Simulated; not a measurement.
# CoPS: one candidate structure, part 2 of 3

Aim: relax CoPS from this start, matlockite type (P4/nmm, No. 129), and see where it ends.

DFT PBEsol, scalar-relativistic, plane waves, PAW. The steps go on from the part before.

### Step 3. Rough relaxation on the coarse mesh

input.yaml reads:

```yaml
crystal:
  lattice:
    - [3.5022282965, 0.0, 0.0]
    - [0.0, 3.5022282965, 0.0]
    - [0.0, 0.0, 6.1634851107]
  atoms:
    - { symbol: Co, position: [0.5, 0.0, 0.2055] }
    - { symbol: Co, position: [0.0, 0.5, 0.7945] }
    - { symbol: P, position: [0.5, 0.0, 0.6485] }
    - { symbol: P, position: [0.0, 0.5, 0.3515] }
    - { symbol: S, position: [0.0, 0.0, 0.0] }
    - { symbol: S, position: [0.5, 0.5, 0.0] }
basis:
  ecutwfc: 420
kpoints:
  mp_grid: { grid: [6, 6, 4] }
hamiltonian:
  xc: pbesol
scf:
  occupations: { method: gaussian, width: 0.1 }
  lower_state_search: "off"
output:
  forces: true
  stress: true
  eigenvalues: true
relax:
  adjacent_minimum: "off"
  f_tol: 0.04
  max_steps: 70
  cell: { stress_tol: 0.4 }
```

Command:

```
$ dft run input.yaml --threads 1 --pin off --max-ram 2560MiB --backend cpu --events-out ev --progress --plain --runs-dir out
```

Log:

```text
Warning: RAYON_NUM_THREADS=1 ignored (pool sized by the plan → 1); use --threads N
Engine: dft, aarch64-unknown-linux-gnu
Pseudopotentials: kind: paw
Pseudopotential: Co, paw, valence charge 17, recommended cutoff 420 eV (normal), Co.paw
Pseudopotential: P, paw, valence charge 5, recommended cutoff 420 eV (normal), P.paw
Pseudopotential: S, paw, valence charge 6, recommended cutoff 420 eV (normal), S.paw
Functional definition: PBEsol
  exchange = pbesol_x
  correlation = pbesol_c
Crystal: 6 atoms, lattice volume = 75.599 Å³
Basis set: ecut = 420 eV, 1489 PW (Γ), exchange–correlation on 48×48×90 points (8 copies of the dense FFT grid, shifted against one another)
Bands: 34, of which v1, the nominal top of the filled ones, is band 28 counted from 1 (27 counted from 0)
Symmetry: 16 space group operations
Space group: P4/nmm (ITA 129), of the structure as read, at distance tolerance 4.2e-5 Å
k-points: 30 of 144
Non-local potential: Co, projectors of the file, l = 0: 3, l = 1: 2, l = 2: 3, l = 3: 1
Non-local potential: P, projectors of the file, l = 0: 2, l = 1: 2, l = 2: 2
Non-local potential: S, projectors of the file, l = 0: 2, l = 1: 2, l = 2: 2
PAW form: soft (Blöchl's): semilocal exchange-correlation on the pseudo side does not see the compensation charge
PAW frozen core: Co, regenerated for the run's functional, and the local potential with it (the file was generated under x = pbe(κ = 0.804, μ = 0.2195149727645171), c = pbe(β = 0.06672455060314922))
PAW frozen core: P, regenerated for the run's functional, and the local potential with it (the file was generated under x = pbe(κ = 0.804, μ = 0.2195149727645171), c = pbe(β = 0.06672455060314922))
PAW frozen core: S, regenerated for the run's functional, and the local potential with it (the file was generated under x = pbe(κ = 0.804, μ = 0.2195149727645171), c = pbe(β = 0.06672455060314922))
PAW one-centre angular grid: Co, 590 points (default); XC on 64 Gauss nodes
PAW one-centre angular grid: P, 110 points (default); XC on 64 Gauss nodes
PAW one-centre angular grid: S, 110 points (default); XC on 64 Gauss nodes
Initial density: superposition of atomic densities (neutral atoms: chi_scale 0, normalization atom), corrected by the library's trained network
Initial wavefunctions: pseudopotential atomic-orbital guess
Functional: x = pbesol(κ = 0.804, μ = 0.12345679012345678), c = pbesol(β = 0.046)
SCF iter   1: F=—  HF=-13433.363167 eV  |F-HF|=—  |Δ(HF+E_count)|=         —  Δρ=7.64e-3  dr2=5.70e-2  ethr=1.77e-3  ⟨swp⟩=6.6  Hψ=4349  notcnv=0
preconditioner: auto → Kerker (q_TF=auto, 2.595 Å⁻¹)  [metal: Δε(μ)=0.046 eV  Ē_g=7.240 eV  σ=0.100 eV  W_gap=0.25  n_scr=20 (ndim 8)  ℏωp=27.0 eV  f_vac=0.000  D(μ)=3.46/eV (n_scr^D=36)]
SCF iter   2: F=—  HF=-13433.354297 eV  |F-HF|=—  |Δ(HF+E_count)|=   8.87e-3  Δρ=4.31e-3  dr2=1.87e-2  ethr=1.02e-4  ⟨swp⟩=1.5  Hψ=1330  notcnv=0  defer=1
SCF iter   3: F=—  HF=-13433.351137 eV  |F-HF|=—  |Δ(HF+E_count)|=   3.16e-3  Δρ=1.16e-3  dr2=8.76e-4  ethr=3.34e-5  ⟨swp⟩=2.1  Hψ=1543  notcnv=0  defer=1
SCF iter   4: F=—  HF=-13433.351009 eV  |F-HF|=—  |Δ(HF+E_count)|=   1.28e-4  Δρ=2.61e-4  dr2=7.63e-5  ethr=1.56e-6  ⟨swp⟩=2.6  Hψ=1463  notcnv=0  defer=1
SCF iter   5: F=—  HF=-13433.351032 eV  |F-HF|=—  |Δ(HF+E_count)|=   2.36e-5  Δρ=1.98e-4  dr2=2.79e-5  ethr=1.36e-7  ⟨swp⟩=2.7  Hψ=1701  notcnv=0  defer=2
SCF iter   6: F=—  HF=-13433.351029 eV  |F-HF|=—  |Δ(HF+E_count)|=   3.30e-6  Δρ=4.99e-5  dr2=1.77e-6  ethr=4.99e-8  ⟨swp⟩=2.2  Hψ=1407  notcnv=0  defer=2
SCF iter   7: F=—  HF=-13433.351029 eV  |F-HF|=—  |Δ(HF+E_count)|=   2.53e-7  Δρ=1.51e-5  dr2=3.09e-7  ethr=3.16e-9  ⟨swp⟩=2.2  Hψ=1342  notcnv=0  defer=2
SCF iter   8: F=—  HF=-13433.351029 eV  |F-HF|=—  |Δ(HF+E_count)|=   2.71e-8  Δρ=1.42e-5  dr2=1.22e-7  ethr=1.79e-10  ⟨swp⟩=7.2  Hψ=3902  notcnv=0
SCF iter   9: F=-13433.351029 eV  HF=-13433.351029 eV  |F-HF|=4.66e-10  |Δ(HF+E_count)|=   1.23e-8  Δρ=1.86e-6  dr2=1.46e-9  ethr=1.79e-10  ⟨swp⟩=3.9  Hψ=2984  notcnv=0
SCF 1 converged in 9 iterations: F = -13433.351029 eV  dr2 = 1.46e-9
relax step   1: F+E_penalty+E_count = -13433.35102867 eV  Δ(F+E_penalty+E_count) = +0.000e0 eV  max|allowed force component| = 2.736e0 eV/Å  Δτ_max = 0.0000 Å  P = +13.975 GPa  Ω = 75.599 Å³  (9 SCF iters, dr2 threshold 1.00e-7 eV, accepted)
Crystal: 6 atoms, lattice volume = 74.855 Å³
Basis set: ecut = 420 eV, 1471 PW (Γ), exchange–correlation on 48×48×90 points (8 copies of the dense FFT grid, shifted against one another)
Initial density: handed on by an earlier stage of this run
Initial wavefunctions: those handed on with the density
iter 1 solved again at ethr=1.22e-3 eV; its pass at ethr=3.10e-3 eV (dr2=6.81e-1 eV) is discarded
SCF iter   1: F=—  HF=-13434.879309 eV  |F-HF|=—  |Δ(HF+E_count)|=         —  Δρ=2.31e-2  dr2=6.80e-1  ethr=1.22e-3  ⟨swp⟩=1.0  Hψ=5778  notcnv=0
preconditioner: auto → Kerker (q_TF=auto, 2.599 Å⁻¹)  [metal: Δε(μ)=0.016 eV  Ē_g=7.203 eV  σ=0.100 eV  W_gap=0.09  n_scr=20 (ndim 8)  ℏωp=27.1 eV  f_vac=0.000  D(μ)=3.90/eV (n_scr^D=36)]
SCF iter   2: F=—  HF=-13434.801861 eV  |F-HF|=—  |Δ(HF+E_count)|=   7.74e-2  Δρ=1.24e-2  dr2=2.71e-1  ethr=1.21e-3  ⟨swp⟩=1.0  Hψ=1020  notcnv=0
SCF iter   3: F=—  HF=-13434.747720 eV  |F-HF|=—  |Δ(HF+E_count)|=   5.41e-2  Δρ=1.69e-3  dr2=6.16e-3  ethr=4.84e-4  ⟨swp⟩=2.0  Hψ=1502  notcnv=0
SCF iter   4: F=—  HF=-13434.746891 eV  |F-HF|=—  |Δ(HF+E_count)|=   8.30e-4  Δρ=1.10e-3  dr2=1.13e-3  ethr=1.10e-5  ⟨swp⟩=2.6  Hψ=1717  notcnv=0
SCF iter   5: F=—  HF=-13434.746739 eV  |F-HF|=—  |Δ(HF+E_count)|=   1.51e-4  Δρ=4.48e-4  dr2=1.10e-4  ethr=2.02e-6  ⟨swp⟩=1.9  Hψ=1222  notcnv=0
SCF iter   6: F=—  HF=-13434.746714 eV  |F-HF|=—  |Δ(HF+E_count)|=   2.57e-5  Δρ=1.15e-4  dr2=1.06e-5  ethr=1.97e-7  ⟨swp⟩=2.3  Hψ=1338  notcnv=0
SCF iter   7: F=-13434.746711 eV  HF=-13434.746711 eV  |F-HF|=1.58e-7  |Δ(HF+E_count)|=   2.79e-6  Δρ=2.82e-5  dr2=5.44e-7  ethr=1.07e-9  ⟨swp⟩=6.6  Hψ=5524  notcnv=0
SCF 2 converged in 7 iterations: F = -13434.746711 eV  dr2 = 5.44e-7
relax step   2: F+E_penalty+E_count = -13434.74671072 eV  Δ(F+E_penalty+E_count) = -1.396e0 eV  max|allowed force component| = 1.522e0 eV/Å  Δτ_max = 0.1950 Å  P = +8.678 GPa  Ω = 74.855 Å³  energy of the carried Pulay correction = +3.330e-4 eV  (7 SCF iters, dr2 threshold 6.00e-7 eV, accepted)
Crystal: 6 atoms, lattice volume = 76.410 Å³
Basis set: ecut = 420 eV, 1491 PW (Γ), exchange–correlation on 48×48×90 points (8 copies of the dense FFT grid, shifted against one another)
iter 1 solved again at ethr=7.08e-4 eV; its pass at ethr=3.10e-3 eV (dr2=3.97e-1 eV) is discarded
SCF iter   1: F=—  HF=-13435.188443 eV  |F-HF|=—  |Δ(HF+E_count)|=         —  Δρ=1.86e-2  dr2=3.99e-1  ethr=7.08e-4  ⟨swp⟩=1.0  Hψ=5858  notcnv=0
preconditioner: auto → Kerker (q_TF=auto, 2.591 Å⁻¹)  [metal: Δε(μ)=0.036 eV  Ē_g=7.147 eV  σ=0.100 eV  W_gap=0.20  n_scr=20 (ndim 8)  ℏωp=26.9 eV  f_vac=0.000  D(μ)=4.34/eV (n_scr^D=36)]
SCF iter   2: F=—  HF=-13435.128188 eV  |F-HF|=—  |Δ(HF+E_count)|=   6.03e-2  Δρ=1.10e-2  dr2=1.62e-1  ethr=7.08e-4  ⟨swp⟩=1.3  Hψ=1031  notcnv=0
SCF iter   3: F=—  HF=-13435.088488 eV  |F-HF|=—  |Δ(HF+E_count)|=   3.97e-2  Δρ=1.73e-3  dr2=2.56e-3  ethr=2.89e-4  ⟨swp⟩=2.1  Hψ=1599  notcnv=0
SCF iter   4: F=—  HF=-13435.088473 eV  |F-HF|=—  |Δ(HF+E_count)|=   1.53e-5  Δρ=6.82e-4  dr2=5.15e-4  ethr=4.57e-6  ⟨swp⟩=2.2  Hψ=1820  notcnv=0
SCF iter   5: F=—  HF=-13435.088304 eV  |F-HF|=—  |Δ(HF+E_count)|=   1.69e-4  Δρ=2.59e-4  dr2=5.55e-5  ethr=9.19e-7  ⟨swp⟩=2.6  Hψ=1675  notcnv=0
SCF iter   6: F=—  HF=-13435.088299 eV  |F-HF|=—  |Δ(HF+E_count)|=   5.70e-6  Δρ=5.66e-5  dr2=3.46e-6  ethr=9.91e-8  ⟨swp⟩=2.2  Hψ=1393  notcnv=0
SCF iter   7: F=-13435.088298 eV  HF=-13435.088298 eV  |F-HF|=1.63e-7  |Δ(HF+E_count)|=   4.40e-7  Δρ=1.77e-5  dr2=2.47e-7  ethr=1.07e-9  ⟨swp⟩=8.1  Hψ=5452  notcnv=0
SCF 3 converged in 7 iterations: F = -13435.088298 eV  dr2 = 2.47e-7
relax step   3: F+E_penalty+E_count = -13435.08829805 eV  Δ(F+E_penalty+E_count) = -3.416e-1 eV  max|allowed force component| = 1.316e0 eV/Å  Δτ_max = 0.1950 Å  P = +9.247 GPa  Ω = 76.410 Å³  energy of the carried Pulay correction = -3.593e-4 eV  (7 SCF iters, dr2 threshold 6.00e-7 eV, accepted)
[... 13 lines left out ...]
relax step   4: F+E_penalty+E_count = -13435.17858678 eV  Δ(F+E_penalty+E_count) = -9.029e-2 eV  max|allowed force component| = 5.818e-1 eV/Å  Δτ_max = 0.1103 Å  P = -6.488 GPa  Ω = 85.346 Å³  energy of the carried Pulay correction = -4.081e-3 eV  (8 SCF iters, dr2 threshold 6.00e-7 eV, accepted)
[... 12 lines left out ...]
relax step   5: F+E_penalty+E_count = -13435.28271502 eV  Δ(F+E_penalty+E_count) = -1.041e-1 eV  max|allowed force component| = 1.658e-1 eV/Å  Δτ_max = 0.0298 Å  P = -1.138 GPa  Ω = 81.651 Å³  energy of the carried Pulay correction = -2.593e-3 eV  (7 SCF iters, dr2 threshold 6.00e-7 eV, accepted)
[... 12 lines left out ...]
relax step   6: F+E_penalty+E_count = -13435.28813703 eV  Δ(F+E_penalty+E_count) = -5.422e-3 eV  max|allowed force component| = 1.840e-2 eV/Å  Δτ_max = 0.0066 Å  P = -0.050 GPa  Ω = 81.209 Å³  energy of the carried Pulay correction = -2.410e-3 eV  (6 SCF iters, dr2 threshold 6.00e-7 eV, accepted)
[... 12 lines left out ...]
relax step   7: F+E_penalty+E_count = -13435.29941961 eV  Δ(F+E_penalty+E_count) = -1.128e-2 eV  max|allowed force component| = 1.950e-2 eV/Å  Δτ_max = 0.0000 Å  P = +0.267 GPa  Ω = 81.209 Å³  stress off target by 5.69e-1 GPa  SCF on the basis re-selected at this cell (its energy is not comparable with the rows above)  (7 SCF iters)
[... 12 lines left out ...]
relax step   8: F+E_penalty+E_count = -13435.30104742 eV  Δ(F+E_penalty+E_count) = -1.628e-3 eV  max|allowed force component| = 1.267e-2 eV/Å  Δτ_max = 0.0069 Å  P = +0.155 GPa  Ω = 81.443 Å³  energy of the carried Pulay correction = -8.589e-5 eV  (6 SCF iters, dr2 threshold 6.00e-7 eV, accepted)
iter 1 solved again at ethr=3.11e-7 eV; its pass at ethr=3.10e-3 eV (dr2=1.74e-4 eV) is discarded
SCF iter   1: F=—  HF=-13435.301020 eV  |F-HF|=—  |Δ(HF+E_count)|=         —  Δρ=1.53e-4  dr2=4.62e-7  ethr=3.11e-7  ⟨swp⟩=3.0  Hψ=6951  notcnv=0
preconditioner: auto → Kerker (q_TF=auto, 2.563 Å⁻¹)  [metal: Δε(μ)=0.027 eV  Ē_g=6.812 eV  σ=0.100 eV  W_gap=0.15  n_scr=20 (ndim 8)  ℏωp=26.0 eV  f_vac=0.000  D(μ)=3.87/eV (n_scr^D=36)]
SCF iter   2: F=—  HF=-13435.301127 eV  |F-HF|=—  |Δ(HF+E_count)|=   1.07e-4  Δρ=7.79e-5  dr2=1.42e-7  ethr=8.24e-10  ⟨swp⟩=2.0  Hψ=1456  notcnv=0
SCF iter   3: F=—  HF=-13435.301131 eV  |F-HF|=—  |Δ(HF+E_count)|=   4.42e-6  Δρ=2.70e-6  dr2=5.30e-9  ethr=2.54e-10  ⟨swp⟩=1.0  Hψ=1020  notcnv=0
iter 4 did not close the SCF: its close was put off for the readings that it lacked (scf_convergence_deferred on its scf_iter line)
SCF iter   4: F=-13435.301131 eV  HF=-13435.301131 eV  |F-HF|=6.48e-10  |Δ(HF+E_count)|=  4.18e-11  Δρ=1.05e-6  dr2=1.49e-9  ethr=9.47e-12  ⟨swp⟩=2.3  Hψ=1610  notcnv=0
iter 5 did not close the SCF: its close was put off for the readings that it lacked (scf_convergence_deferred on its scf_iter line)
SCF iter   5: F=-13435.301131 eV  HF=-13435.301131 eV  |F-HF|=3.64e-11  |Δ(HF+E_count)|=  1.84e-10  Δρ=2.08e-7  dr2=4.68e-11  ethr=2.65e-12  ⟨swp⟩=2.6  Hψ=1586  notcnv=0
SCF iter   6: F=-13435.301131 eV  HF=-13435.301131 eV  |F-HF|=1.09e-11  |Δ(HF+E_count)|=  1.46e-11  Δρ=2.53e-7  dr2=3.30e-11  ethr=1.00e-12  ⟨swp⟩=2.0  Hψ=2372  notcnv=0
SCF 9 converged in 6 iterations: F = -13435.301131 eV  dr2 = 3.30e-11
relax step   9: F+E_penalty+E_count = -13435.30113147 eV  Δ(F+E_penalty+E_count) = -8.405e-5 eV  max|allowed force component| = 1.267e-2 eV/Å  Δτ_max = 0.0000 Å  P = +0.155 GPa  Ω = 81.443 Å³  stress off target by 3.06e-1 GPa  SCF on the basis re-selected at this cell (its energy is not comparable with the rows above)  (6 SCF iters)
basis re-selected at this cell: Δ(F+E_penalty+E_count) = -8.405e-5 eV, ΔP = -0.000 GPa vs the last step (what re-selecting the basis moved, of the pressure what is left beyond the Pulay correction that the steps carried, after the strain that the cell walked since its last selection, with what the two solves' SCF thresholds leave and, on support functions, any second-order correction that the steps lacked; it is no measure of the basis error at this ecutwfc). This SCF's stress stands 3.06e-1 GPa from its target on what of the cell is left free (relax.cell.stress_tol is 4.00e-1 GPa) and its largest allowed force component is 1.27e-2 eV/Å (relax.f_tol is 4.00e-2 eV/Å): within both
SCF converged after 6 iterations
Free energy (F): -13435.301131 eV
Harris-Foulkes:  -13435.301131 eV  (|F-HF|=1.09e-11)
Internal energy: -13435.281763 eV  (E = F + TS)
E sigma→0 (E₀):  -13435.291447 eV
Entropy (-TS):   -0.019368 eV (-3.228 meV/atom)
Fermi energy:    12.599344 eV
--- Per-component energies (eV) ---
  E_band       = -575.513267
  E_kinetic    = 1266.250706
  E_local      = -8342.710280  (includes V_loc(G=0)·N_el)
  E_nonlocal   = 1044.338145
  E_hartree    = 3585.472743
  E_xc         = -631.247924
  E_vxc        = -707.438849  (∫ρ·V_xc dr)
  E_paw        = -5245.562835  (= ΣΔE_a)
  E_vpaw       = -1006.899024  (= ΣTr[D̂ρ^β])
  E_aug_tail   = 0.000098  (compensation charges beyond the density's cutoff)
  E_ewald      = -5112.415346
  E_core_change = 0.592929  (= ΣΔE_core)
  E_smearing   = -0.019368  (= −TS)
  E_closure    = 0.000000  (closes the sum)
  Σ components = -13435.301131   (vs F -13435.301131, Δ=0.00e0)
--- Forces (eV/Å), atoms counted from 1 ---
  atom   1  Co     0.00000000     0.00000000    -0.00819243
  atom   2  Co     0.00000000     0.00000000     0.00819243
  atom   3  P      0.00000000     0.00000000    -0.01267076
  atom   4  P      0.00000000     0.00000000     0.01267076
  atom   5  S      0.00000000     0.00000000     0.00000000
  atom   6  S      0.00000000     0.00000000     0.00000000
  max |Σ_I F_I| component: 1.73e-18 eV/Å
--- Stress (GPa, compression-positive) ---
        0.305874       0.000000       0.000000
        0.000000       0.305874       0.000000
        0.000000       0.000000      -0.147666
  P = ⅓ Tr σ = 0.1547 GPa (1.547 kbar)
--- Band table (eV; the first three rows and the last of 30) ---
  k-point 0: bands = ["-82.1513", "-82.1512", "-45.7686", "-45.7658", "-45.5307", "-45.5307", "-45.5295", "-45.5295", "-4.4793", "0.0695", "0.8959", "3.2580", "5.3836", "5.3836", "6.7491", "8.0346", "8.9056", "8.9056", "9.4807", "9.9157", "9.9157", "10.1179", "10.7089", "11.2215", "11.7504", "12.7393", "13.4811", "13.6474", "13.6474", "13.9157", "13.9157", "14.5519", "14.5519", "14.5524"]
  k-point 1: bands = ["-82.1513", "-82.1512", "-45.7685", "-45.7659", "-45.5307", "-45.5307", "-45.5296", "-45.5296", "-4.4295", "-0.2842", "0.9001", "3.9962", "5.3808", "5.3808", "6.5590", "7.9678", "8.7775", "8.7775", "8.9590", "10.2860", "10.2860", "10.4537", "10.7374", "11.1893", "11.8452", "12.0546", "12.6539", "12.6539", "13.6684", "14.0674", "14.0674", "14.5502", "15.3277", "15.3277"]
  k-point 2: bands = ["-82.1513", "-82.1512", "-45.7684", "-45.7660", "-45.5307", "-45.5307", "-45.5296", "-45.5296", "-4.3764", "-0.5749", "0.9043", "5.0873", "5.3780", "5.3780", "5.8525", "7.9041", "8.6837", "8.6837", "8.8691", "10.4605", "10.7707", "10.8226", "10.8226", "11.1523", "11.4307", "11.8266", "11.8266", "11.9356", "13.7326", "14.2416", "14.2416", "14.5480", "15.6297", "15.6297"]
  k-point 29: bands = ["-82.1512", "-82.1512", "-45.7669", "-45.7669", "-45.5325", "-45.5325", "-45.5308", "-45.5308", "-1.6721", "-1.6721", "2.5139", "2.5139", "3.6484", "3.6484", "6.0134", "6.0134", "8.5697", "8.5697", "9.8439", "9.8439", "10.3422", "10.3422", "10.7215", "10.7215", "11.4930", "11.4930", "12.4677", "12.4677", "12.8854", "12.8854", "14.6503", "14.6503", "15.6394", "15.6394"]
--- Relaxed structure (7 steps of the walk, 7 accepted, 2 SCFs on fresh bases) ---
  F+E_penalty+E_count = -13435.30113147 eV   max|allowed force component| = 1.267e-2 eV/Å   (the final SCF, on the basis selected at the relaxed cell)
  cell:  # Å, volume = 81.4428 Å³
    - [3.7315202131200214, -3.938132273571475e-34, 0.0]
    - [-3.938132273571475e-34, 3.7315202131200214, 0.0]
    - [0.0, 0.0, 5.84899570943071]
  atoms:
    - { symbol: Co, position: [0.5000000000000001, 4.29621555669629e-37, 0.21490785246319452] }
    - { symbol: Co, position: [3.2937652601338305e-35, 0.5000000000000001, 0.7850921475368053] }
    - { symbol: P, position: [0.5000000000000001, 5.585080223705183e-36, 0.5806168253846187] }
    - { symbol: P, position: [-7.704546565008701e-35, 0.5000000000000001, 0.4193831746153813] }
    - { symbol: S, position: [3.1219166378659783e-35, -3.86659400102667e-36, -7.036292960963246e-19] }
    - { symbol: S, position: [0.5000000000000001, 0.5000000000000001, -7.036292960963246e-19] }
```

Run time: 49 s. Hardware: 1 thread of Arm Neoverse V1, shared host; peak memory 0.39 GiB.

Step by step:

| step | E - E(step 1) (eV/cell) | largest force component (eV/Å) | pressure (GPa) | volume (Å³) |
| --- | --- | --- | --- | --- |
| 1 | 0.0000 | 2.7364 | 13.98 | 75.60 |
| 2 | -1.3957 | 1.5215 | 8.68 | 74.86 |
| 3 | -1.7373 | 1.3159 | 9.25 | 76.41 |
| 4 | -1.8276 | 0.5818 | -6.49 | 85.35 |
| 5 | -1.9317 | 0.1658 | -1.14 | 81.65 |
| 6 | -1.9371 | 0.0184 | -0.05 | 81.21 |
| 7 | -1.9484 | 0.0195 | 0.27 | 81.21 |
| 8 | -1.9500 | 0.0127 | 0.16 | 81.44 |
| 9 | -1.9501 | 0.0127 | 0.15 | 81.44 |

Step 1 is the start. Steps 7, 9 each repeat the geometry before them on a plane-wave basis chosen anew, so the energy can jump there without any move.

|  | before | after | change |
| --- | --- | --- | --- |
| a (Å) | 3.502 | 3.732 | +6.5 % |
| b (Å) | 3.502 | 3.732 | +6.5 % |
| c (Å) | 6.163 | 5.849 | -5.1 % |
| volume (Å³/atom) | 12.60 | 13.57 | +7.7 % |
| shortest distance (Å) | 2.161 | 2.139 | -1.0 % |
| space group (0.01 Å) | P4/nmm | P4/nmm | same |

The run keeps the 16 symmetry operations of the start, so it could not have lowered the symmetry.

(Continued in part 3 of 3.)
